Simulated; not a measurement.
# ZnRe: candidate structures, part 2 of 3

Aim: relax 2 candidate structures of ZnRe by the same steps and rank them by energy.

DFT PBE, scalar-relativistic, plane waves, PAW.

### Step 5. Probe: one point at the start (candidate B)

Input file input.yaml:

```yaml
crystal:
  lattice:
    - [4.4352464668, 0.0, 0.0]
    - [0.0, 2.9350895736, 0.0]
    - [0.0, 0.0, 4.5284239136]
  atoms:
    - { symbol: Zn, position: [0.75, 0.0, 0.687] }
    - { symbol: Zn, position: [0.25, 0.0, 0.313] }
    - { symbol: Re, position: [0.75, 0.5, 0.188] }
    - { symbol: Re, position: [0.25, 0.5, 0.812] }
basis:
  ecutwfc: 420
kpoints:
  mp_grid: { grid: [4, 6, 4] }
hamiltonian:
  xc: pbe
scf:
  occupations: { method: gaussian, width: 0.1 }
  lower_state_search: "off"
output:
  forces: true
  stress: true
  eigenvalues: true
```

Launch:

```sh
$ dft run input.yaml --threads 1 --pin off --max-ram 2560MiB --backend cpu --events-out ev --progress --plain --runs-dir out
```

Standard output, shortened:

```text
[...]
SCF converged after 7 iterations
Free energy (F): -28372.390192 eV
[...]
E sigma→0 (E₀):  -28372.381399 eV
Entropy (-TS):   -0.017585 eV (-4.396 meV/atom)
Fermi energy:    17.585752 eV
[...]
--- Forces (eV/Å), atoms counted from 1 ---
  atom   1  Zn     0.00000000     0.00000000     0.08573942
  atom   2  Zn     0.00000000     0.00000000    -0.08573942
  atom   3  Re     0.00000000     0.00000000    -1.90606240
  atom   4  Re     0.00000000     0.00000000     1.90606240
[...]
--- Stress (GPa, compression-positive) ---
       -9.881878       0.000000       0.000000
        0.000000      -7.789841       0.000000
        0.000000       0.000000      -5.420049
  P = ⅓ Tr σ = -7.6973 GPa (-76.973 kbar)
--- Band table (eV; the first three rows and the last of 36) ---
[...]
```

Wall time 3.7 s (1 thread of Arm Neoverse V1, shared host); peak memory 0.35 GiB.

Read-out: pressure -7.7 GPa, largest force 1.91 eV/Å, gap on this mesh none (metal). Stress or forces are large, so a loose relaxation on a coarse mesh comes first.

### Step 6. Rough relaxation on the coarse mesh (candidate B)

Edit input.yaml of step 5 so:

```diff
@@ -23 +23,6 @@
   eigenvalues: true
+relax:
+  adjacent_minimum: "off"
+  f_tol: 0.04
+  max_steps: 70
+  cell: { stress_tol: 0.4 }
```

Launch:

```sh
$ dft run input.yaml --threads 1 --pin off --max-ram 2560MiB --backend cpu --events-out ev --progress --plain --runs-dir out
```

Standard output:

```text
Warning: RAYON_NUM_THREADS=1 ignored (pool sized by the plan → 1); use --threads N
[... 9 set-up lines as earlier in the session ...]
Crystal: 4 atoms, lattice volume = 58.950 Å³
Basis set: ecut = 420 eV, 1153 PW (Γ), exchange–correlation on 60×40×64 points (8 copies of the dense FFT grid, shifted against one another)
Bands: 33, of which v1, the nominal top of the filled ones, is band 27 counted from 1 (26 counted from 0)
Symmetry: 8 space group operations
Space group: Pmma (ITA 51), of the structure as read, at distance tolerance 3.9e-5 Å
k-points: 36 of 96
[... 8 set-up lines as earlier in the session ...]
SCF iter   1: F=—  HF=-28372.392392 eV  |F-HF|=—  |Δ(HF+E_count)|=         —  Δρ=5.93e-3  dr2=1.47e-2  ethr=1.77e-3  ⟨swp⟩=5.4  Hψ=4430  notcnv=0
preconditioner: auto → Kerker (q_TF=auto, 2.689 Å⁻¹)  [metal: Δε(μ)=0.062 eV  Ē_g=7.966 eV  σ=0.100 eV  W_gap=0.33  n_scr=18 (ndim 8)  ℏωp=29.8 eV  f_vac=0.000  D(μ)=3.47/eV (n_scr^D=38)]
SCF iter   2: F=—  HF=-28372.391430 eV  |F-HF|=—  |Δ(HF+E_count)|=   9.63e-4  Δρ=3.50e-3  dr2=5.83e-3  ethr=2.72e-5  ⟨swp⟩=1.8  Hψ=1672  notcnv=0
SCF iter   3: F=—  HF=-28372.390207 eV  |F-HF|=—  |Δ(HF+E_count)|=   1.22e-3  Δρ=5.24e-4  dr2=1.23e-4  ethr=1.08e-5  ⟨swp⟩=2.0  Hψ=1579  notcnv=0
SCF iter   4: F=—  HF=-28372.390190 eV  |F-HF|=—  |Δ(HF+E_count)|=   1.67e-5  Δρ=3.37e-4  dr2=4.34e-5  ethr=2.28e-7  ⟨swp⟩=2.0  Hψ=1829  notcnv=0
SCF iter   5: F=—  HF=-28372.390193 eV  |F-HF|=—  |Δ(HF+E_count)|=   2.38e-6  Δρ=7.67e-5  dr2=2.69e-6  ethr=8.04e-8  ⟨swp⟩=2.0  Hψ=1700  notcnv=0
SCF iter   6: F=—  HF=-28372.390192 eV  |F-HF|=—  |Δ(HF+E_count)|=   8.15e-7  Δρ=2.48e-5  dr2=2.76e-7  ethr=4.98e-9  ⟨swp⟩=2.0  Hψ=1817  notcnv=0
SCF iter   7: F=-28372.390192 eV  HF=-28372.390192 eV  |F-HF|=6.18e-9  |Δ(HF+E_count)|=   6.50e-9  Δρ=5.03e-6  dr2=1.42e-8  ethr=1.85e-10  ⟨swp⟩=7.0  Hψ=4666  notcnv=0
SCF 1 converged in 7 iterations: F = -28372.390192 eV  dr2 = 1.42e-8
relax step   1: F+E_penalty+E_count = -28372.39019200 eV  Δ(F+E_penalty+E_count) = +0.000e0 eV  max|allowed force component| = 1.906e0 eV/Å  Δτ_max = 0.0000 Å  P = -7.697 GPa  Ω = 58.950 Å³  (7 SCF iters, dr2 threshold 1.00e-7 eV, accepted)
Crystal: 4 atoms, lattice volume = 55.526 Å³
Basis set: ecut = 420 eV, 1081 PW (Γ), exchange–correlation on 60×40×64 points (8 copies of the dense FFT grid, shifted against one another)
[... 2 set-up lines as earlier in the session ...]
iter 1 solved again at ethr=4.56e-4 eV; its pass at ethr=3.10e-3 eV (dr2=2.46e-1 eV) is discarded
SCF iter   1: F=—  HF=-28372.924340 eV  |F-HF|=—  |Δ(HF+E_count)|=         —  Δρ=2.16e-2  dr2=2.46e-1  ethr=4.56e-4  ⟨swp⟩=1.0  Hψ=5952  notcnv=0
preconditioner: auto → Kerker (q_TF=auto, 2.716 Å⁻¹)  [metal: Δε(μ)=0.095 eV  Ē_g=8.380 eV  σ=0.100 eV  W_gap=0.49  n_scr=18 (ndim 8)  ℏωp=30.7 eV  f_vac=0.000  D(μ)=2.95/eV (n_scr^D=30)]
SCF iter   2: F=—  HF=-28372.884816 eV  |F-HF|=—  |Δ(HF+E_count)|=   3.95e-2  Δρ=1.24e-2  dr2=9.80e-2  ethr=4.55e-4  ⟨swp⟩=2.0  Hψ=1278  notcnv=0
preconditioner: auto → Resta (q_TF=auto, 2.716 Å⁻¹)  ε∞=14.2  [insulator: Δε(μ)=0.129 eV  Ē_g=8.446 eV  σ=0.100 eV  W_gap=0.61  n_scr=18 (ndim 8)  ℏωp=30.7 eV  f_vac=0.000  D(μ)=2.98/eV (n_scr^D=30)  ε∞_Penn≈14.2]
SCF iter   3: F=—  HF=-28372.867309 eV  |F-HF|=—  |Δ(HF+E_count)|=   1.75e-2  Δρ=6.37e-3  dr2=1.71e-2  ethr=1.81e-4  ⟨swp⟩=2.0  Hψ=2135  notcnv=0  defer=12
SCF iter   4: F=—  HF=-28372.858065 eV  |F-HF|=—  |Δ(HF+E_count)|=   9.24e-3  Δρ=1.57e-3  dr2=7.16e-4  ethr=3.17e-5  ⟨swp⟩=2.0  Hψ=2017  notcnv=0  defer=18
SCF iter   5: F=—  HF=-28372.858112 eV  |F-HF|=—  |Δ(HF+E_count)|=   4.77e-5  Δρ=5.45e-4  dr2=9.51e-5  ethr=1.33e-6  ⟨swp⟩=2.0  Hψ=1925  notcnv=0  defer=18
SCF iter   6: F=—  HF=-28372.858056 eV  |F-HF|=—  |Δ(HF+E_count)|=   5.60e-5  Δρ=6.18e-5  dr2=1.92e-6  ethr=1.76e-7  ⟨swp⟩=2.0  Hψ=1652  notcnv=0  defer=18
SCF iter   7: F=-28372.858057 eV  HF=-28372.858057 eV  |F-HF|=2.56e-7  |Δ(HF+E_count)|=   6.96e-7  Δρ=1.54e-5  dr2=1.30e-7  ethr=7.41e-10  ⟨swp⟩=9.2  Hψ=6238  notcnv=0
SCF 2 converged in 7 iterations: F = -28372.858057 eV  dr2 = 1.30e-7
relax step   2: F+E_penalty+E_count = -28372.85805679 eV  Δ(F+E_penalty+E_count) = -4.679e-1 eV  max|allowed force component| = 1.274e0 eV/Å  Δτ_max = 0.1987 Å  P = +11.787 GPa  Ω = 55.526 Å³  energy of the carried Pulay correction = +3.274e-3 eV  (7 SCF iters, dr2 threshold 4.00e-7 eV, accepted)
Crystal: 4 atoms, lattice volume = 57.254 Å³
Basis set: ecut = 420 eV, 1121 PW (Γ), exchange–correlation on 60×40×64 points (8 copies of the dense FFT grid, shifted against one another)
iter 1 solved again at ethr=4.92e-5 eV; its pass at ethr=3.10e-3 eV (dr2=2.66e-2 eV) is discarded
SCF iter   1: F=—  HF=-28373.083349 eV  |F-HF|=—  |Δ(HF+E_count)|=         —  Δρ=8.90e-3  dr2=2.79e-2  ethr=4.92e-5  ⟨swp⟩=1.6  Hψ=6860  notcnv=0
preconditioner: auto → Kerker (q_TF=auto, 2.702 Å⁻¹)  [metal: Δε(μ)=0.091 eV  Ē_g=8.406 eV  σ=0.100 eV  W_gap=0.47  n_scr=20 (ndim 8)  ℏωp=30.3 eV  f_vac=0.000  D(μ)=2.27/eV (n_scr^D=18)]
SCF iter   2: F=—  HF=-28373.078011 eV  |F-HF|=—  |Δ(HF+E_count)|=   5.34e-3  Δρ=4.24e-3  dr2=7.22e-3  ethr=4.92e-5  ⟨swp⟩=2.0  Hψ=1561  notcnv=0
preconditioner: auto → Resta (q_TF=auto, 2.702 Å⁻¹)  ε∞=14.1  [insulator: Δε(μ)=0.098 eV  Ē_g=8.364 eV  σ=0.100 eV  W_gap=0.50  n_scr=20 (ndim 8)  ℏωp=30.3 eV  f_vac=0.000  D(μ)=2.27/eV (n_scr^D=18)  ε∞_Penn≈14.1]
SCF iter   3: F=—  HF=-28373.076440 eV  |F-HF|=—  |Δ(HF+E_count)|=   1.57e-3  Δρ=2.01e-3  dr2=1.60e-3  ethr=1.34e-5  ⟨swp⟩=2.0  Hψ=1944  notcnv=0
SCF iter   4: F=—  HF=-28373.075960 eV  |F-HF|=—  |Δ(HF+E_count)|=   4.80e-4  Δρ=5.01e-4  dr2=5.01e-5  ethr=2.96e-6  ⟨swp⟩=2.3  Hψ=2024  notcnv=0
SCF iter   5: F=—  HF=-28373.075989 eV  |F-HF|=—  |Δ(HF+E_count)|=   2.87e-5  Δρ=1.14e-4  dr2=5.72e-6  ethr=9.27e-8  ⟨swp⟩=2.0  Hψ=2092  notcnv=0
SCF iter   6: F=-28373.075988 eV  HF=-28373.075988 eV  |F-HF|=1.02e-7  |Δ(HF+E_count)|=   9.92e-7  Δρ=1.59e-5  dr2=1.22e-7  ethr=7.41e-10  ⟨swp⟩=5.8  Hψ=6933  notcnv=0
SCF 3 converged in 6 iterations: F = -28373.075988 eV  dr2 = 1.22e-7
relax step   3: F+E_penalty+E_count = -28373.07598798 eV  Δ(F+E_penalty+E_count) = -2.179e-1 eV  max|allowed force component| = 8.775e-1 eV/Å  Δτ_max = 0.0696 Å  P = +5.593 GPa  Ω = 57.254 Å³  energy of the carried Pulay correction = +1.598e-3 eV  (6 SCF iters, dr2 threshold 4.00e-7 eV, accepted)
[... 13 lines left out ...]
relax step   4: F+E_penalty+E_count = -28373.09423314 eV  Δ(F+E_penalty+E_count) = -1.825e-2 eV  max|allowed force component| = 1.125e0 eV/Å  Δτ_max = 0.0557 Å  P = -4.158 GPa  Ω = 58.990 Å³  energy of the carried Pulay correction = -3.649e-5 eV  (8 SCF iters, dr2 threshold 4.00e-7 eV, accepted)
[... 13 lines left out ...]
relax step   5: F+E_penalty+E_count = -28373.16624035 eV  Δ(F+E_penalty+E_count) = -7.201e-2 eV  max|allowed force component| = 1.092e-1 eV/Å  Δτ_max = 0.0384 Å  P = +0.238 GPa  Ω = 58.260 Å³  energy of the carried Pulay correction = +6.442e-4 eV  (8 SCF iters, dr2 threshold 4.00e-7 eV, accepted)
[... 12 lines left out ...]
relax step   6: F+E_penalty+E_count = -28373.16719471 eV  Δ(F+E_penalty+E_count) = -9.544e-4 eV  max|allowed force component| = 7.557e-2 eV/Å  Δτ_max = 0.0010 Å  P = -0.275 GPa  Ω = 58.456 Å³  energy of the carried Pulay correction = +4.603e-4 eV  (6 SCF iters, dr2 threshold 4.00e-7 eV, accepted)
[... 11 lines left out ...]
relax step   7: F+E_penalty+E_count = -28373.16784950 eV  Δ(F+E_penalty+E_count) = -6.548e-4 eV  max|allowed force component| = 3.137e-2 eV/Å  Δτ_max = 0.0051 Å  P = +0.144 GPa  Ω = 58.415 Å³  energy of the carried Pulay correction = +4.987e-4 eV  (6 SCF iters, dr2 threshold 4.00e-7 eV, accepted)
Basis set: ecut = 420 eV, 1147 PW (Γ), exchange–correlation on 60×40×72 points (8 copies of the dense FFT grid, shifted against one another)
[... 1 set-up line as earlier in the session ...]
iter 1 solved again at ethr=8.94e-8 eV; its pass at ethr=3.10e-3 eV (dr2=4.83e-5 eV) is discarded
SCF iter   1: F=—  HF=-28373.167614 eV  |F-HF|=—  |Δ(HF+E_count)|=         —  Δρ=6.58e-4  dr2=7.79e-6  ethr=8.94e-8  ⟨swp⟩=3.0  Hψ=7337  notcnv=0
preconditioner: auto → Kerker (q_TF=auto, 2.693 Å⁻¹)  [metal: Δε(μ)=0.097 eV  Ē_g=8.211 eV  σ=0.100 eV  W_gap=0.48  n_scr=20 (ndim 8)  ℏωp=29.9 eV  f_vac=0.000  D(μ)=2.42/eV (n_scr^D=20)]
SCF iter   2: F=—  HF=-28373.167910 eV  |F-HF|=—  |Δ(HF+E_count)|=   2.97e-4  Δρ=3.40e-4  dr2=2.96e-6  ethr=1.44e-8  ⟨swp⟩=2.0  Hψ=1528  notcnv=0
SCF iter   3: F=—  HF=-28373.168015 eV  |F-HF|=—  |Δ(HF+E_count)|=   1.05e-4  Δρ=5.13e-5  dr2=1.79e-7  ethr=5.48e-9  ⟨swp⟩=2.0  Hψ=1700  notcnv=0
SCF iter   4: F=—  HF=-28373.168017 eV  |F-HF|=—  |Δ(HF+E_count)|=   1.57e-6  Δρ=8.24e-6  dr2=1.70e-8  ethr=3.31e-10  ⟨swp⟩=2.0  Hψ=1866  notcnv=0
iter 5 did not close the SCF: its close was put off for the readings that it lacked (scf_convergence_deferred on its scf_iter line)
SCF iter   5: F=-28373.168017 eV  HF=-28373.168017 eV  |F-HF|=1.50e-9  |Δ(HF+E_count)|=   3.97e-8  Δρ=1.82e-6  dr2=6.47e-10  ethr=3.15e-11  ⟨swp⟩=2.0  Hψ=1687  notcnv=0
SCF iter   6: F=-28373.168017 eV  HF=-28373.168017 eV  |F-HF|=0.00e0  |Δ(HF+E_count)|=   1.85e-9  Δρ=3.15e-7  dr2=5.43e-11  ethr=1.20e-12  ⟨swp⟩=2.1  Hψ=4050  notcnv=0
SCF 8 converged in 6 iterations: F = -28373.168017 eV  dr2 = 5.43e-11
relax step   8: F+E_penalty+E_count = -28373.16801693 eV  Δ(F+E_penalty+E_count) = -1.674e-4 eV  max|allowed force component| = 3.150e-2 eV/Å  Δτ_max = 0.0000 Å  P = +0.165 GPa  Ω = 58.415 Å³  stress off target by 2.60e-1 GPa  SCF on the basis re-selected at this cell (its energy is not comparable with the rows above)  (6 SCF iters)
basis re-selected at this cell: Δ(F+E_penalty+E_count) = -1.674e-4 eV, ΔP = +0.022 GPa vs the last step (what re-selecting the basis moved, of the pressure what is left beyond the Pulay correction that the steps carried, after the strain that the cell walked since its last selection, with what the two solves' SCF thresholds leave and, on support functions, any second-order correction that the steps lacked; it is no measure of the basis error at this ecutwfc). The dense FFT grid was sized anew with the basis: this SCF ran on 30×20×36 points, the steps before it on 30×20×32, so part of this shift can come from that change (see relax.cell in the input reference). This SCF's stress stands 2.60e-1 GPa from its target on what of the cell is left free (relax.cell.stress_tol is 4.00e-1 GPa) and its largest allowed force component is 3.15e-2 eV/Å (relax.f_tol is 4.00e-2 eV/Å): within both
SCF converged after 6 iterations
Free energy (F): -28373.168017 eV
Harris-Foulkes:  -28373.168017 eV  (|F-HF|=0.00e0)
Internal energy: -28373.155912 eV  (E = F + TS)
E sigma→0 (E₀):  -28373.161964 eV
Entropy (-TS):   -0.012105 eV (-3.026 meV/atom)
Fermi energy:    18.091030 eV
--- Per-component energies (eV) ---
  E_band       = -61.755237
  E_kinetic    = 1342.618808
  E_local      = -4589.371507  (includes V_loc(G=0)·N_el)
  E_nonlocal   = 1320.723568
  E_hartree    = 1822.207104
  E_xc         = -1082.713252
  E_vxc        = -712.844342  (∫ρ·V_xc dr)
  E_paw        = -20966.459999  (= ΣΔE_a)
  E_vpaw       = -1067.294782  (= ΣTr[D̂ρ^β])
  E_aug_tail   = -0.000897  (compensation charges beyond the density's cutoff)
  E_ewald      = -6220.159736
  E_smearing   = -0.012105  (= −TS)
  E_closure    = -0.000000  (closes the sum)
  Σ components = -28373.168017   (vs F -28373.168017, Δ=0.00e0)
--- Forces (eV/Å), atoms counted from 1 ---
  atom   1  Zn     0.00000000    -0.00000000     0.02342357
  atom   2  Zn     0.00000000     0.00000000    -0.02342357
  atom   3  Re     0.00000000     0.00000000     0.03149814
  atom   4  Re     0.00000000     0.00000000    -0.03149814
  max |Σ_I F_I| component: 0.00e0 eV/Å
--- Stress (GPa, compression-positive) ---
        0.168319      -0.000000       0.000000
       -0.000000       0.066955      -0.000000
        0.000000      -0.000000       0.259818
  P = ⅓ Tr σ = 0.1650 GPa (1.650 kbar)
--- Band table (eV; the first three rows and the last of 36) ---
  k-point 0: bands = ["-62.0538", "-61.9351", "-24.4566", "-24.0215", "-23.7749", "-23.7356", "-23.5886", "-23.4194", "7.5552", "9.9448", "10.0445", "10.2899", "10.3306", "10.6859", "10.7120", "10.7996", "10.8167", "10.8795", "11.0516", "12.4992", "13.6511", "14.5555", "14.7455", "14.8602", "16.9506", "17.4532", "17.5220", "18.6407", "18.8373", "19.2152", "20.5213", "20.8646", "22.7023"]
  k-point 1: bands = ["-62.0538", "-61.9351", "-24.4560", "-24.0200", "-23.7781", "-23.7355", "-23.5888", "-23.4201", "8.0622", "10.0686", "10.1113", "10.3117", "10.3289", "10.6619", "10.6982", "10.8068", "10.8428", "10.9106", "11.0410", "11.7185", "13.5911", "14.1315", "14.8185", "14.8870", "15.8810", "17.5151", "18.1893", "18.5644", "18.9404", "19.0923", "20.5179", "21.0757", "23.2367"]
  k-point 2: bands = ["-62.0537", "-61.9352", "-24.4554", "-24.0184", "-23.7814", "-23.7354", "-23.5889", "-23.4208", "9.3369", "9.4718", "10.1443", "10.3384", "10.3704", "10.4755", "10.7115", "10.8133", "10.8692", "10.9423", "10.9626", "11.0295", "13.6741", "13.9260", "14.7590", "14.8636", "15.4420", "17.5082", "17.7179", "18.5385", "18.6379", "20.3559", "20.4707", "20.5144", "23.8560"]
  k-point 35: bands = ["-61.9627", "-61.9627", "-24.2143", "-24.2143", "-24.2073", "-24.2073", "-23.5112", "-23.5112", "9.9913", "9.9913", "10.1469", "10.1469", "10.4366", "10.4366", "10.5351", "10.5351", "11.1774", "11.1774", "12.6815", "12.6815", "14.6445", "14.6445", "15.5485", "15.5485", "17.0703", "17.0703", "17.6639", "17.6639", "19.6061", "19.6061", "21.7075", "21.7075", "22.7720"]
--- Relaxed structure (7 steps of the walk, 7 accepted, 1 SCFs on fresh bases) ---
  F+E_penalty+E_count = -28373.16801693 eV   max|allowed force component| = 3.150e-2 eV/Å   (the final SCF, on the basis selected at the relaxed cell)
  cell:  # Å, volume = 58.4155 Å³
    - [4.341112546319535, 0.0, 0.0]
    - [0.0, 2.792830966415815, 0.0]
    - [0.0, 0.0, 4.818169068458232]
  atoms:
    - { symbol: Zn, position: [0.75, 5.126360648704285e-37, 0.6378871905595156] }
    - { symbol: Zn, position: [0.25, 5.126360648704285e-37, 0.36211280944048463] }
    - { symbol: Re, position: [0.75, 0.49999999999999994, 0.13160152111887258] }
    - { symbol: Re, position: [0.25, 0.49999999999999994, 0.8683984788811275] }
```

Wall time 36 s (1 thread of Arm Neoverse V1, shared host); peak memory 0.36 GiB.

The steps of the relaxation:

```
step  E - E(step 1) (eV/cell)  largest force component (eV/Å)  pressure (GPa)  volume (Å³)
   1                   0.0000                          1.9061           -7.70        58.95
   2                  -0.4679                          1.2740           11.79        55.53
   3                  -0.6858                          0.8775            5.59        57.25
   4                  -0.7040                          1.1254           -4.16        58.99
   5                  -0.7760                          0.1092            0.24        58.26
   6                  -0.7770                          0.0756           -0.27        58.46
   7                  -0.7777                          0.0314            0.14        58.42
   8                  -0.7778                          0.0315            0.17        58.42
```

Step 1 is the start. Step 8 repeats the geometry before it on a plane-wave basis chosen anew for that cell, so its energy need not be comparable with the rows above.

|  | before | after | change |
| --- | --- | --- | --- |
| a (Å) | 4.435 | 4.341 | -2.1 % |
| b (Å) | 2.935 | 2.793 | -4.8 % |
| c (Å) | 4.528 | 4.818 | +6.4 % |
| volume (Å³/atom) | 14.74 | 14.60 | -0.9 % |
| shortest distance (Å) | 2.694 | 2.514 | -6.7 % |
| space group (0.01 Å) | Pmma | Pmma | same |

The run keeps the 8 symmetry operations of the start, so it could not have lowered the symmetry.

[end of part 2 of 3]
